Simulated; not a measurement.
# HfGe: under pressure, part 2 of 2

This session takes HfGe and sets out to follow cell and modes under pressure.

DFT LDA, scalar-relativistic, plane waves, PAW. The cell was made up by rule, so the compound may not exist in this form.

### Step 3. Phonons at Γ at 4 GPa

Input file input.yaml:

```yaml
crystal:
  lattice:
    - [0.0, 2.9300527576, 2.9300527576]
    - [2.9300527576, 0.0, 2.9300527576]
    - [2.9300527576, 2.9300527576, 0.0]
  atoms:
    - { symbol: Hf, position: [0.0, 0.0, 0.0] }
    - { symbol: Ge, position: [0.25, 0.25, 0.25] }
basis:
  ecutwfc: 420
kpoints:
  mp_grid: { grid: [12, 12, 12] }
hamiltonian:
  xc: lda
scf:
  occupations: { method: gaussian, width: 0.1 }
output:
  eigenvalues: true
phonons:
  method: dfpt
  eigenvectors: true
```

The program printed:

```text
Warning: RAYON_NUM_THREADS=1 ignored (pool sized by the plan → 1); use --threads N
zone centre: on kpoints.mp_grid the ground state, and the responses unless they are solved on pairs of k-points, stand on 163 of the mesh's 1728 k-points, reduced under 8 symmetry operations, with k and −k counted as one. Each operation leaves every solved displacement unchanged or reverses it
Engine: dft, x86_64-unknown-linux-gnu
Pseudopotentials: kind: paw
Pseudopotential: Hf, paw, valence charge 26, recommended cutoff 420 eV (normal), Hf.paw
Pseudopotential: Ge, paw, valence charge 14, recommended cutoff 420 eV (normal), Ge.paw
Functional definition: SPW92
  exchange = slater_x
  correlation = pw_c
Crystal: 2 atoms, lattice volume = 50.310 Å³
Basis set: ecut = 420 eV, 941 PW (Γ), exchange–correlation on 60×60×60 points (8 copies of the dense FFT grid, shifted against one another)
Bands: 24, of which v1, the nominal top of the filled ones, is band 20 counted from 1 (19 counted from 0)
Symmetry: 24 space group operations
k-points: 163 of 1728 (irreducible under 8 space group operations, time reversal used)
Non-local potential: Hf, projectors of the file, l = 0: 3, l = 1: 2, l = 2: 2, l = 3: 3
Non-local potential: Ge, projectors of the file, l = 0: 2, l = 1: 2, l = 2: 3, l = 3: 1
PAW form: soft (Blöchl's): semilocal exchange-correlation on the pseudo side does not see the compensation charge
PAW frozen core: Hf, regenerated for the run's functional, and the local potential with it (the file was generated under x = pbe(κ = 0.804, μ = 0.2195149727645171), c = pbe(β = 0.06672455060314922))
PAW frozen core: Ge, regenerated for the run's functional, and the local potential with it (the file was generated under x = pbe(κ = 0.804, μ = 0.2195149727645171), c = pbe(β = 0.06672455060314922))
PAW one-centre angular grid: Hf, 590 points (default); XC on 64 Gauss nodes
PAW one-centre angular grid: Ge, 590 points (default); XC on 64 Gauss nodes
Initial density: superposition of atomic densities (neutral atoms: chi_scale 0, normalization atom), corrected by the library's trained network
Initial wavefunctions: pseudopotential atomic-orbital guess
Functional: x = slater, c = lda
SCF iter   1: F=—  HF=-19691.717244 eV  |F-HF|=—  |Δ(HF+E_count)|=         —  Δρ=6.14e-3  dr2=2.40e-2  ethr=1.77e-3  ⟨swp⟩=4.8  Hψ=14160  notcnv=0
preconditioner: auto → Kerker (q_TF=auto, 2.626 Å⁻¹)  [metal: Δε(μ)=0.106 eV  Ē_g=18.829 eV  σ=0.100 eV  W_gap=0.44  n_scr=14 (ndim 8)  ℏωp=32.3 eV  f_vac=0.026  D(μ)=0.25/eV (n_scr^D=0)]
SCF iter   2: F=—  HF=-19691.712810 eV  |F-HF|=—  |Δ(HF+E_count)|=   4.43e-3  Δρ=3.74e-3  dr2=1.14e-2  ethr=5.99e-5  ⟨swp⟩=1.9  Hψ=6785  notcnv=0
SCF iter   3: F=—  HF=-19691.710541 eV  |F-HF|=—  |Δ(HF+E_count)|=   2.27e-3  Δρ=1.28e-3  dr2=1.50e-3  ethr=2.84e-5  ⟨swp⟩=2.0  Hψ=5709  notcnv=0
SCF iter   4: F=—  HF=-19691.709576 eV  |F-HF|=—  |Δ(HF+E_count)|=   9.65e-4  Δρ=6.33e-4  dr2=2.82e-4  ethr=3.76e-6  ⟨swp⟩=2.0  Hψ=6781  notcnv=0
SCF iter   5: F=—  HF=-19691.709539 eV  |F-HF|=—  |Δ(HF+E_count)|=   3.64e-5  Δρ=2.36e-4  dr2=4.04e-5  ethr=7.04e-7  ⟨swp⟩=2.0  Hψ=5662  notcnv=0
SCF iter   6: F=—  HF=-19691.709540 eV  |F-HF|=—  |Δ(HF+E_count)|=   4.39e-7  Δρ=1.25e-4  dr2=9.33e-6  ethr=1.01e-7  ⟨swp⟩=2.0  Hψ=7176  notcnv=0
SCF iter   7: F=—  HF=-19691.709540 eV  |F-HF|=—  |Δ(HF+E_count)|=   1.95e-7  Δρ=3.92e-5  dr2=1.06e-6  ethr=2.33e-8  ⟨swp⟩=2.0  Hψ=6262  notcnv=0
SCF iter   8: F=—  HF=-19691.709541 eV  |F-HF|=—  |Δ(HF+E_count)|=   1.34e-6  Δρ=1.21e-5  dr2=1.29e-7  ethr=2.65e-9  ⟨swp⟩=2.0  Hψ=6508  notcnv=0
SCF iter   9: F=—  HF=-19691.709541 eV  |F-HF|=—  |Δ(HF+E_count)|=   3.86e-8  Δρ=4.53e-6  dr2=2.18e-8  ethr=3.23e-10  ⟨swp⟩=2.0  Hψ=6524  notcnv=0
SCF iter  10: F=—  HF=-19691.709541 eV  |F-HF|=—  |Δ(HF+E_count)|=  4.80e-10  Δρ=1.69e-6  dr2=2.32e-9  ethr=5.45e-11  ⟨swp⟩=2.0  Hψ=4331  notcnv=0
SCF iter  11: F=—  HF=-19691.709541 eV  |F-HF|=—  |Δ(HF+E_count)|=  1.09e-10  Δρ=3.35e-7  dr2=5.31e-11  ethr=5.80e-12  ⟨swp⟩=2.0  Hψ=5709  notcnv=0
SCF iter  12: F=-19691.709541 eV  HF=-19691.709541 eV  |F-HF|=7.28e-12  |Δ(HF+E_count)|=  3.64e-11  Δρ=8.89e-8  dr2=3.43e-12  ethr=1.00e-12  ⟨swp⟩=5.2  Hψ=17705  notcnv=0
SCF 1 converged in 12 iterations: F = -19691.709541 eV  dr2 = 3.43e-12
DFPT response loops at Γ: preconditioner auto → Kerker (q_TF=auto, 2.626 Å⁻¹) (partly filled bands, converged f_vac=0.039); β = 1.00, the filter's whole step (`scf.mixing.beta` (0.50) is not read by the response loops under this deck's `scf.mixing.preconditioner`; to damp them name `kerker` or `kerker_dos`, under which they read `scf.mixing.beta`, and type it under 1.00, their step now; both keys bind the ground state too); Broyden in place of MSR1
Step cancelled. What follows is not a result of the run: it is the report of the last solve that finished, which converged after 12 SCF iterations.
Free energy (F): -19691.709541 eV
Harris-Foulkes:  -19691.709541 eV  (|F-HF|=7.28e-12)
Internal energy: -19691.707925 eV  (E = F + TS)
E sigma→0 (E₀):  -19691.708733 eV
Entropy (-TS):   -0.001616 eV (-0.808 meV/atom)
Fermi energy:    11.312935 eV
--- Per-component energies (eV) ---
  E_band       = -283.909018
  E_kinetic    = 538.072167
  E_local      = -8811.210316  (includes V_loc(G=0)·N_el)
  E_nonlocal   = -811.196172
  E_hartree    = 4016.451094
  E_xc         = -373.045658
  E_vxc        = -331.966556  (∫ρ·V_xc dr)
  E_paw        = -8625.858316  (= ΣΔE_a)
  E_vpaw       = 1099.489278  (= ΣTr[D̂ρ^β])
  E_aug_tail   = 0.000307  (compensation charges beyond the density's cutoff)
  E_ewald      = -5629.286600
  E_core_change = 4.365569  (= ΣΔE_core)
  E_smearing   = -0.001616  (= −TS)
  E_closure    = 0.000000  (closes the sum)
  Σ components = -19691.709541   (vs F -19691.709541, Δ=0.00e0)
--- Band table (eV; the first three rows and the last of 163) ---
  k-point 0: bands = ["-50.8243", "-19.4969", "-19.4969", "-19.4969", "-11.8153", "-11.8153", "-11.8153", "-11.8142", "-11.8142", "-0.8617", "-0.8453", "-0.8453", "-0.8453", "-0.8258", "-0.8258", "-0.8258", "1.9569", "9.7986", "9.7986", "9.7986", "13.0890", "13.0890", "15.0612", "19.0754"]
  k-point 1: bands = ["-50.8242", "-19.5001", "-19.4973", "-19.4973", "-11.8173", "-11.8173", "-11.8172", "-11.8125", "-11.8125", "-0.8602", "-0.8449", "-0.8449", "-0.8448", "-0.8262", "-0.8262", "-0.8257", "2.0368", "9.6358", "9.8398", "9.8398", "13.0443", "13.0443", "15.3549", "18.5632"]
  k-point 2: bands = ["-50.8240", "-19.5088", "-19.4984", "-19.4984", "-11.8223", "-11.8198", "-11.8198", "-11.8110", "-11.8110", "-0.8567", "-0.8441", "-0.8441", "-0.8431", "-0.8275", "-0.8275", "-0.8257", "2.2643", "9.2577", "9.9455", "9.9455", "12.9652", "12.9652", "16.0387", "17.3771"]
  k-point 162: bands = ["-50.8227", "-19.5318", "-19.5250", "-19.5119", "-11.8417", "-11.8333", "-11.8326", "-11.8106", "-11.8074", "-0.8476", "-0.8397", "-0.8394", "-0.8337", "-0.8327", "-0.8311", "-0.8231", "3.9565", "8.9815", "9.0404", "11.0229", "11.5624", "13.3487", "13.7789", "14.8529"]
End of that report.
Error: SIGTERM received: cancelled by the caller after 1 completed zone-centre DFPT responses
```

Wall time 57 s (1 thread of an x86-64 CPU, shared host).

It was stopped at the time limit.

### Step 4. The pressures side by side

– marks what wasn't computed in this session; modes, where two pressures or more have them, stand by rank, without the LO field. With fixed occupations a gap that closes under pressure can go unseen.

|  | 0 GPa | 4 GPa |
| --- | --- | --- |
| volume (Å³/atom) | 26.44 | 25.16 |
| gap on the mesh (eV) | 0.02 | 0.00 |

### Step 5. Results

This closing draws on all 2 parts.

| quantity | value |
| --- | --- |
| volume at 4 GPa | 0.951 of that at rest |

1 run did not end normally (timeout), so the aim is met only in part. At 4 GPa the volume is 4.9 % smaller. Spin-orbit coupling is left out for Hf.
